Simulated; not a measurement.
# K3V: one candidate structure

Aim: relax K3V from this start, BiF3 (D0_3) type (Fm-3m, No. 225), and see where it ends.

Program: an electronic-structure code. Level of theory: DFT PBE, scalar-relativistic, plane waves, PAW. These are calculated values, not measurements.

1 further run of the same task is left out (it didn't finish).

**1. The structure to begin with**

Symmetry: Fm-3m, No. 225, cubic system. The conventional cell has a = 8.249 Å, b = 8.249 Å, c = 8.249 Å, α = 90.00°, β = 90.00°, γ = 90.00°. K (site symmetry m-3m) has 8 K at 3.57 Å as nearest neighbours. K (site symmetry -43m) is surrounded by 4 K at 3.57 Å and 4 V at 3.57 Å. Around V (site symmetry m-3m) lie 8 K at 3.57 Å.

Coordinates:

```cif
data_structure
_symmetry_space_group_name_H-M 'Fm-3m'
_symmetry_Int_Tables_number 225
_cell_length_a 8.2490
_cell_length_b 8.2490
_cell_length_c 8.2490
_cell_angle_alpha 90.000
_cell_angle_beta 90.000
_cell_angle_gamma 90.000
_cell_volume 561.31
loop_
_atom_site_label
_atom_site_type_symbol
_atom_site_symmetry_multiplicity
_atom_site_Wyckoff_symbol
_atom_site_fract_x
_atom_site_fract_y
_atom_site_fract_z
_atom_site_occupancy
K1 K 4 b 0.50000 0.00000 0.00000 1
K2 K 8 c 0.25000 0.75000 0.75000 1
V1 V 4 a 0.00000 0.00000 0.00000 1
```

**2. Probe: one point at the start**

Contents of input.yaml:

```yaml
crystal:
  lattice:
    - [0.0, 4.1244907502, 4.1244907502]
    - [4.1244907502, 0.0, 4.1244907502]
    - [4.1244907502, 4.1244907502, 0.0]
  atoms:
    - { symbol: K, position: [0.5, 0.5, 0.5] }
    - { symbol: K, position: [0.25, 0.25, 0.25] }
    - { symbol: K, position: [0.75, 0.75, 0.75] }
    - { symbol: V, position: [0.0, 0.0, 0.0], spin: 2.0 }
basis:
  ecutwfc: 420
kpoints:
  mp_grid: { grid: [4, 4, 4] }
hamiltonian:
  xc: pbe
scf:
  occupations: { method: gaussian, width: 0.1 }
  lower_state_search: "off"
output:
  forces: true
  stress: true
  eigenvalues: true
  populations: true
magnetization:
  spin_polarized: true
```

Command:

```sh
$ dft run input.yaml --threads 1 --pin off --max-ram 2560MiB --backend cpu --events-out ev --progress --plain --runs-dir out
```

The program printed (excerpt; [...] marks lines left out):

```text
[...]
SCF converged after 14 iterations
Magnetization: 5.1095 μB (22.5548 up, 17.4452 down)
Absolute magnetization: 5.1095 μB (∫|ρ↑−ρ↓|, with the PAW one-centre terms)
Spin contamination: 0.0201 ħ² per cell (⟨S²⟩ above its minimum at these occupations)
Per-site moments (μB) at R_I (Å): [(0.08885521405774212, 1.4734144290306939), (0.12912885903860183, 1.4734144290306939), (0.12912885903860175, 1.4734144290306939), (3.7172121678454815, 1.4734144290306939)]
Free energy (F): -7521.680856 eV
[...]
E sigma→0 (E₀):  -7521.665801 eV
Entropy (-TS):   -0.030109 eV (-7.527 meV/atom)
Fermi energy:    5.585275 eV
[...]
--- Forces (eV/Å), atoms counted from 1 ---
  atom   1  K      0.00000000    -0.00000000     0.00000000
  atom   2  K      0.00000000    -0.00000000    -0.00000000
  atom   3  K     -0.00000000    -0.00000000     0.00000000
  atom   4  V     -0.00000000     0.00000000     0.00000000
[...]
--- Stress (GPa, compression-positive) ---
        4.143128      -0.000000       0.000000
       -0.000000       4.143128       0.000000
        0.000000      -0.000000       4.143128
  P = ⅓ Tr σ = 4.1431 GPa (41.431 kbar)
--- Band table (eV; the first three rows and the last of 16) ---
  k-point 0 ↑: bands = ["-58.6444", "-32.5663", "-32.5663", "-32.5663", "-26.3749", "-25.8346", "-25.8163", "-9.9329", "-9.9329", "-9.9329", "-9.4331", "-9.4331", "-9.4331", "-9.2762", "-9.2762", "-9.2762", "1.8338", "5.1063", "5.1063", "5.3557", "5.3557", "5.3557", "6.6708", "6.6708", [...]
--- Löwdin populations: 4 sites ---
  site symbol       q [e]    m [muB]
     0      K      8.6616     0.1440
     1      K      8.7818     0.1638
     2      K      8.7818     0.1638
     3      V     13.3349     4.3071
  spilling = 0.010999 (of n_electrons = 40.000000)
```

Run time: 5.7 s. Hardware: 1 thread of Arm Neoverse V1, shared host; peak memory 0.39 GiB.

By site:

```
atom  moment in the atom's sphere (μB)  Löwdin electrons
  K1                              0.09              8.66
  K2                              0.13              8.78
  K3                              0.13              8.78
  V4                              3.72             13.34
```

The Löwdin counts miss 0.44 of the 40 electrons, which the atomic orbitals do not span, so they are no charges.

Read-out: pressure 4.1 GPa, largest force 0.00 eV/Å, gap on this mesh none (metal). With stress or forces this large, a rough relaxation on a coarse mesh goes ahead of the careful one.

**3. A loose first relaxation**

Changes to input.yaml since step 2:

```diff
@@ -7,5 +7,5 @@
     - { symbol: K, position: [0.5, 0.5, 0.5] }
-    - { symbol: K, position: [0.25, 0.25, 0.25] }
-    - { symbol: K, position: [0.75, 0.75, 0.75] }
-    - { symbol: V, position: [0.0, 0.0, 0.0], spin: 2.0 }
+    - { symbol: K, position: [0.25, 0.25, 0.25], spin: 0.14 }
+    - { symbol: K, position: [0.75, 0.75, 0.75], spin: 0.14 }
+    - { symbol: V, position: [0.0, 0.0, 0.0], spin: 4.09 }
 basis:
@@ -26 +26,6 @@
   spin_polarized: true
+relax:
+  adjacent_minimum: "off"
+  f_tol: 0.04
+  max_steps: 70
+  cell: { stress_tol: 0.4 }
```

Command:

```sh
$ dft run input.yaml --threads 1 --pin off --max-ram 2560MiB --backend cpu --events-out ev --progress --plain --runs-dir out
```

The program printed:

```text
Warning: RAYON_NUM_THREADS=1 ignored (pool sized by the plan → 1); use --threads N
Engine: dft, aarch64-unknown-linux-gnu
Pseudopotentials: kind: paw
Pseudopotential: K, paw, valence charge 9, recommended cutoff 420 eV (normal), K.paw
Pseudopotential: V, paw, valence charge 13, recommended cutoff 420 eV (normal), V.paw
Functional definition: PBE
  parameter kappa = 0.804
  parameter beta = 0.06672455060314922
  exchange = pbe_x(kappa = kappa, mu = beta*pi^2/3)
  correlation = pbe_c(beta = beta)
Crystal: 4 atoms, lattice volume = 140.327 Å³
Basis set: ecut = 420 eV, 2733 PW (Γ), exchange–correlation on 80×80×80 points (8 copies of the dense FFT grid, shifted against one another)
Bands: 27, of which v1, the nominal top of the filled ones, is band 20 counted from 1 (19 counted from 0)
Symmetry: 48 space group operations
Space group: Fm-3m (ITA 225), of the structure as read, at distance tolerance 5.2e-5 Å
Magnetic group: BNS 225.116 (UNI 1618), of the structure as read, at distance tolerance 5.2e-5 Å
k-points: 8 of 64
Non-local potential: K, projectors of the file, l = 0: 3, l = 1: 2, l = 2: 2
Non-local potential: V, projectors of the file, l = 0: 3, l = 1: 2, l = 2: 3, l = 3: 1
PAW form: soft (Blöchl's): semilocal exchange-correlation on the pseudo side does not see the compensation charge
PAW one-centre angular grid: K, 110 points (default); XC on 64 Gauss nodes
PAW one-centre angular grid: V, 590 points (default); XC on 64 Gauss nodes
Initial density: superposition of atomic densities (chi_scale 0.1, normalization cell, long waves kept (reshape's long-wave potential 0.00 eV rms))
Starting moments: Σ|m| = 4.37 μB on 3 of 4 sites
Initial wavefunctions: pseudopotential atomic-orbital guess
Functional: x = pbe(κ = 0.804, μ = 0.2195149727645171), c = pbe(β = 0.06672455060314922)
SCF iter   1: F=—  HF=-7521.563441 eV  |F-HF|=—  |Δ(HF+E_count)|=         —  Δρ=3.11e-2 (↑2.25e-2 ↓3.11e-2)  dr2=5.22e0  dr2_m=2.55e-1  M=5.156 μB ∫|m|=5.156 μB  β_m=0.30  ethr=3.10e-3  ⟨swp⟩=6.0  Hψ=1805  notcnv=0
preconditioner: auto → Resta (q_TF=auto, 2.213 Å⁻¹)  ε∞=2.6  [insulator: Δε(μ)=0.264 eV  Ē_g=12.448 eV  σ=0.100 eV  W_gap=0.51  n_scr=26 (ndim 8)  ℏωp=16.0 eV  f_vac=0.000  D(μ)=2.50/eV (n_scr^D=14)  ε∞_Penn≈2.6]
spin=Collinear: Resta preconditioning applied to the charge; magnetization (m = ρ↑ − ρ↓) channel mixes plain (no charge-response kernel on spin).
SCF iter   2: F=—  HF=-7522.032708 eV  |F-HF|=—  |Δ(HF+E_count)|=   4.69e-1  Δρ=9.93e-2 (↑9.93e-2 ↓2.20e-2)  dr2=1.40e1  dr2_m=4.61e0  M=2.979 μB ∫|m|=2.979 μB  β_m=0.30  ethr=3.10e-3  ⟨swp⟩=3.0  Hψ=1137  notcnv=0  defer=21
preconditioner: auto → Kerker (q_TF=auto, 2.213 Å⁻¹)  [metal: Δε(μ)=0.030 eV  Ē_g=2.583 eV  σ=0.100 eV  W_gap=0.17  n_scr=26 (ndim 8)  ℏωp=8.9 eV  f_vac=0.000  D(μ)=11.93/eV (n_scr^D=136)]
spin=Collinear: Kerker preconditioning applied to the charge; magnetization (m = ρ↑ − ρ↓) channel mixes plain (no charge-response kernel on spin).
SCF iter   3: F=—  HF=-7521.487045 eV  |F-HF|=—  |Δ(HF+E_count)|=   5.46e-1  Δρ=9.93e-3 (↑9.67e-3 ↓9.93e-3)  dr2=1.87e-1  dr2_m=1.07e-1  M=4.861 μB ∫|m|=4.861 μB  β_m=0.30  ethr=3.10e-3  ⟨swp⟩=2.8  Hψ=867  notcnv=0  defer=19
SCF iter   4: F=—  HF=-7521.562843 eV  |F-HF|=—  |Δ(HF+E_count)|=   7.58e-2  Δρ=1.12e-2 (↑1.12e-2 ↓7.99e-3)  dr2=3.33e-2  dr2_m=1.16e-1  M=4.748 μB ∫|m|=4.748 μB  β_m=0.30  ethr=4.67e-4  ⟨swp⟩=2.1  Hψ=638  notcnv=0  defer=18
SCF iter   5: F=—  HF=-7521.610385 eV  |F-HF|=—  |Δ(HF+E_count)|=   4.75e-2  Δρ=5.84e-3 (↑5.26e-3 ↓5.84e-3)  dr2=9.70e-3  dr2_m=3.88e-2  M=4.923 μB ∫|m|=4.923 μB  β_m=1.00  ethr=8.32e-5  ⟨swp⟩=1.6  Hψ=604  notcnv=0  defer=18
SCF iter   6: F=—  HF=-7521.681486 eV  |F-HF|=—  |Δ(HF+E_count)|=   7.11e-2  Δρ=2.02e-3 (↑2.02e-3 ↓1.02e-3)  dr2=2.92e-3  dr2_m=2.77e-3  M=5.034 μB ∫|m|=5.034 μB  β_m=1.00  ethr=2.42e-5  ⟨swp⟩=2.0  Hψ=824  notcnv=0  defer=18
SCF iter   7: F=—  HF=-7521.684257 eV  |F-HF|=—  |Δ(HF+E_count)|=   2.77e-3  Δρ=5.79e-4 (↑5.79e-4 ↓4.59e-4)  dr2=1.38e-3  dr2_m=5.40e-5  M=5.071 μB ∫|m|=5.071 μB  β_m=0.30  ethr=7.30e-6  ⟨swp⟩=2.0  Hψ=699  notcnv=0  defer=16
Mixer restart at iter 7: flushing history
spin-set hold released at iteration 7 (site moments contracting): the magnetisation degrees of freedom join the quasi-Newton model from the next iteration; the mixer history was flushed
SCF iter   8: F=—  HF=-7521.682413 eV  |F-HF|=—  |Δ(HF+E_count)|=   1.84e-3  Δρ=6.51e-4 (↑6.51e-4 ↓3.45e-4)  dr2=3.94e-4  dr2_m=2.86e-4  M=5.089 μB ∫|m|=5.089 μB  β_m=0.50  ethr=3.46e-6  ⟨swp⟩=2.0  Hψ=521  notcnv=0  defer=16
SCF iter   9: F=—  HF=-7521.681696 eV  |F-HF|=—  |Δ(HF+E_count)|=   7.16e-4  Δρ=2.30e-3 (↑2.30e-3 ↓1.04e-4)  dr2=1.13e-2  dr2_m=1.62e-3  M=5.066 μB ∫|m|=5.066 μB  β_m=0.29  ethr=9.86e-7  ⟨swp⟩=2.4  Hψ=750  notcnv=0  defer=16  recentre
SCF iter  10: F=—  HF=-7521.680911 eV  |F-HF|=—  |Δ(HF+E_count)|=   7.85e-4  Δρ=1.94e-4 (↑1.94e-4 ↓1.11e-4)  dr2=5.29e-5  dr2_m=2.28e-5  M=5.096 μB ∫|m|=5.096 μB  β_m=0.66  ethr=9.86e-7  ⟨swp⟩=2.1  Hψ=749  notcnv=0  defer=16
SCF iter  11: F=—  HF=-7521.680849 eV  |F-HF|=—  |Δ(HF+E_count)|=   6.21e-5  Δρ=8.49e-5 (↑8.49e-5 ↓3.78e-5)  dr2=2.74e-5  dr2_m=2.60e-6  M=5.105 μB ∫|m|=5.105 μB  β_m=0.83  ethr=1.32e-7  ⟨swp⟩=2.0  Hψ=770  notcnv=0  defer=17
SCF iter  12: F=—  HF=-7521.680856 eV  |F-HF|=—  |Δ(HF+E_count)|=   6.63e-6  Δρ=2.51e-5 (↑2.51e-5 ↓9.65e-6)  dr2=2.96e-6  dr2_m=2.27e-7  M=5.109 μB ∫|m|=5.109 μB  β_m=0.91  ethr=6.84e-8  ⟨swp⟩=2.0  Hψ=479  notcnv=0  defer=17
SCF iter  13: F=—  HF=-7521.680856 eV  |F-HF|=—  |Δ(HF+E_count)|=   4.16e-8  Δρ=3.74e-5 (↑3.74e-5 ↓5.22e-6)  dr2=3.25e-6  dr2_m=4.26e-7  M=5.109 μB ∫|m|=5.109 μB  β_m=0.91  ethr=7.39e-9  ⟨swp⟩=2.0  Hψ=480  notcnv=0  defer=17
SCF iter  14: F=—  HF=-7521.680856 eV  |F-HF|=—  |Δ(HF+E_count)|=   1.82e-7  Δρ=1.49e-5 (↑1.49e-5 ↓1.53e-6)  dr2=4.78e-7  dr2_m=7.61e-8  M=5.110 μB ∫|m|=5.110 μB  β_m=0.95  ethr=7.39e-9  ⟨swp⟩=1.7  Hψ=457  notcnv=0  defer=17
SCF iter  15: F=-7521.680856 eV  HF=-7521.680856 eV  |F-HF|=2.10e-9  |Δ(HF+E_count)|=   1.96e-8  Δρ=1.17e-6 (↑1.17e-6 ↓8.84e-7)  dr2=3.53e-9  dr2_m=7.65e-10  M=5.109 μB ∫|m|=5.109 μB  ethr=2.50e-10  ⟨swp⟩=5.8  Hψ=1557  notcnv=0
SCF 1 converged in 15 iterations: F = -7521.680856 eV  dr2 = 3.53e-9
relax step   1: F+E_penalty+E_count = -7521.68085559 eV  Δ(F+E_penalty+E_count) = +0.000e0 eV  max|allowed force component| = 3.469e-18 eV/Å  Δτ_max = 0.0000 Å  P = +4.143 GPa  Ω = 140.327 Å³  (15 SCF iters, dr2 threshold 1.00e-7 eV, accepted)
[... 26 lines left out ...]
relax step   2: F+E_penalty+E_count = -7522.00186184 eV  Δ(F+E_penalty+E_count) = -3.210e-1 eV  max|allowed force component| = 9.541e-18 eV/Å  Δτ_max = 0.0000 Å  P = +2.234 GPa  Ω = 156.857 Å³  energy of the carried Pulay correction = -9.285e-4 eV  (13 SCF iters, dr2 threshold 4.00e-7 eV, accepted)
[... 15 lines left out ...]
relax step   3: F+E_penalty+E_count = -7522.19199785 eV  Δ(F+E_penalty+E_count) = -1.901e-1 eV  max|allowed force component| = 1.359e-17 eV/Å  Δτ_max = 0.0000 Å  P = +0.546 GPa  Ω = 180.015 Å³  energy of the carried Pulay correction = -2.069e-3 eV  (9 SCF iters, dr2 threshold 4.00e-7 eV, accepted)
[... 19 lines left out ...]
relax step   4: F+E_penalty+E_count = -7522.20817117 eV  Δ(F+E_penalty+E_count) = -1.617e-2 eV  max|allowed force component| = 1.128e-17 eV/Å  Δτ_max = 0.0000 Å  P = +0.053 GPa  Ω = 189.026 Å³  energy of the carried Pulay correction = -2.471e-3 eV  (11 SCF iters, dr2 threshold 4.00e-7 eV, accepted)
[... 14 lines left out ...]
relax step   5: F+E_penalty+E_count = -7522.22441175 eV  Δ(F+E_penalty+E_count) = -1.624e-2 eV  max|allowed force component| = 1.388e-17 eV/Å  Δτ_max = 0.0000 Å  P = +0.241 GPa  Ω = 189.026 Å³  stress off target by 2.41e-1 GPa  SCF on the basis re-selected at this cell (its energy is not comparable with the rows above)  (8 SCF iters)
basis re-selected at this cell: Δ(F+E_penalty+E_count) = -1.624e-2 eV, ΔP = +0.188 GPa vs the last step (what re-selecting the basis moved, of the pressure what is left beyond the Pulay correction that the steps carried, after the strain that the cell walked since its last selection, with what the two solves' SCF thresholds leave and, on support functions, any second-order correction that the steps lacked; it is no measure of the basis error at this ecutwfc). The dense FFT grid was sized anew with the basis: this SCF ran on 45×45×45 points, the steps before it on 40×40×40, so part of this shift can come from that change (see relax.cell in the input reference). This SCF's stress stands 2.41e-1 GPa from its target on what of the cell is left free (relax.cell.stress_tol is 4.00e-1 GPa) and its largest allowed force component is 1.39e-17 eV/Å (relax.f_tol is 4.00e-2 eV/Å): within both
SCF converged after 8 iterations
Magnetization: 4.9756 μB (22.4878 up, 17.5122 down)
Absolute magnetization: 4.9756 μB (∫|ρ↑−ρ↓|, with the PAW one-centre terms)
Spin contamination: 0.0294 ħ² per cell (⟨S²⟩ above its minimum at these occupations)
Per-site moments (μB) at R_I (Å): [(0.07072450443913977, 1.6272404669193687), (0.10286757886158446, 1.627240466919369), (0.10286757886158457, 1.6272404669193683), (3.836278303887036, 1.6272404669193683)]
Free energy (F): -7522.224412 eV
Harris-Foulkes:  -7522.224412 eV  (|F-HF|=1.49e-9)
Internal energy: -7522.183555 eV  (E = F + TS)
E sigma→0 (E₀):  -7522.203984 eV
Entropy (-TS):   -0.040856 eV (-10.214 meV/atom)
Fermi energy:    3.531768 eV
--- Per-component energies (eV) ---
  E_band       = -673.791638
  E_kinetic    = 1091.161777
  E_local      = -3751.784075  (includes V_loc(G=0)·N_el)
  E_nonlocal   = 4.007495
  E_hartree    = 1463.715016
  E_xc         = -528.730343
  E_vxc        = -650.451601  (∫ρ·V_xc dr)
  E_paw        = -3464.704370  (= ΣΔE_a)
  E_vpaw       = -294.153318  (= ΣTr[D̂ρ^β])
  E_aug_tail   = 0.000264  (compensation charges beyond the density's cutoff)
  E_ewald      = -2335.849319
  E_smearing   = -0.040856  (= −TS)
  E_closure    = 0.000000  (closes the sum)
  Σ components = -7522.224412   (vs F -7522.224412, Δ=0.00e0)
--- Forces (eV/Å), atoms counted from 1 ---
  atom   1  K      0.00000000    -0.00000000    -0.00000000
  atom   2  K     -0.00000000     0.00000000    -0.00000000
  atom   3  K      0.00000000    -0.00000000     0.00000000
  atom   4  V      0.00000000    -0.00000000     0.00000000
  max |Σ_I F_I| component: 4.63e-18 eV/Å
--- Stress (GPa, compression-positive) ---
        0.240848       0.000000       0.000000
        0.000000       0.240848       0.000000
        0.000000       0.000000       0.240848
  P = ⅓ Tr σ = 0.2408 GPa (2.408 kbar)
--- Band table (eV; the first three rows and the last of 16) ---
  k-point 0 ↑: bands = ["-60.7953", "-34.7139", "-34.7139", "-34.7139", "-28.4840", "-28.0270", "-28.0214", "-11.9891", "-11.9891", "-11.9891", "-11.5509", "-11.5509", "-11.5509", "-11.4978", "-11.4978", "-11.4978", "0.3025", "3.2647", "3.2647", "3.3470", "3.3470", "3.3470", "4.6421", "4.6421", "4.6421", "6.1206", "6.1206"]
[... 3 lines left out ...]
--- Relaxed structure (4 steps of the walk, 4 accepted, 1 SCFs on fresh bases) ---
  F+E_penalty+E_count = -7522.22441175 eV   max|allowed force component| = 1.388e-17 eV/Å   (the final SCF, on the basis selected at the relaxed cell)
  cell:  # Å, volume = 189.0260 Å³
    - [-5.8278317626243315e-34, 4.55509198357406, 4.55509198357406]
    - [4.55509198357406, -5.445678860157162e-34, 4.55509198357406]
    - [4.55509198357406, 4.55509198357406, 1.3630120187995704e-33]
  atoms:
    - { symbol: K, position: [0.5, 0.5, 0.5] }
    - { symbol: K, position: [0.25, 0.25, 0.25] }
    - { symbol: K, position: [0.7500000000000001, 0.7500000000000001, 0.7500000000000001] }
    - { symbol: V, position: [5.782455264075197e-34, -4.79018703517338e-34, -3.92377635736389e-34] }
--- Löwdin populations: 4 sites ---
  site symbol       q [e]    m [muB]
     0      K      8.7356     0.1531
     1      K      8.8383     0.1626
     2      K      8.8383     0.1626
     3      V     13.2321     4.2413
  spilling = 0.008894 (of n_electrons = 40.000000)
```

Wall time 25 s (1 thread of Arm Neoverse V1, shared host); peak memory 0.45 GiB.

The steps of the relaxation:

| step | E - E(step 1) (eV/cell) | largest force component (eV/Å) | pressure (GPa) | volume (Å³) |
| --- | --- | --- | --- | --- |
| 1 | 0.0000 | 0.0000 | 4.14 | 140.33 |
| 2 | -0.3210 | 0.0000 | 2.23 | 156.86 |
| 3 | -0.5111 | 0.0000 | 0.55 | 180.02 |
| 4 | -0.5273 | 0.0000 | 0.05 | 189.03 |
| 5 | -0.5436 | 0.0000 | 0.24 | 189.03 |

Step 1 is the start. Step 5 repeats the geometry before it on a plane-wave basis chosen anew for that cell, so its energy need not be comparable with the rows above.

Lengths and angles in the start's conventional setting:

|  | before | after | change |
| --- | --- | --- | --- |
| a (Å) | 8.249 | 9.110 | +10.4 % |
| b (Å) | 8.249 | 9.110 | +10.4 % |
| c (Å) | 8.249 | 9.110 | +10.4 % |
| volume (Å³/atom) | 35.08 | 47.26 | +34.7 % |
| shortest distance (Å) | 3.572 | 3.945 | +10.4 % |
| space group (0.01 Å) | Fm-3m | Fm-3m | same |

Forces and stress were held to the start's 48 operations: a distortion of lower symmetry was not tested.

Per atom:

```
atom  moment in the atom's sphere (μB)  Löwdin electrons
  K1                              0.07              8.74
  K2                              0.10              8.84
  K3                              0.10              8.84
  V4                              3.84             13.23
```

The Löwdin counts miss 0.36 of the 40 electrons, which the atomic orbitals do not span, so they are no charges.

[end of part 1 of 2]
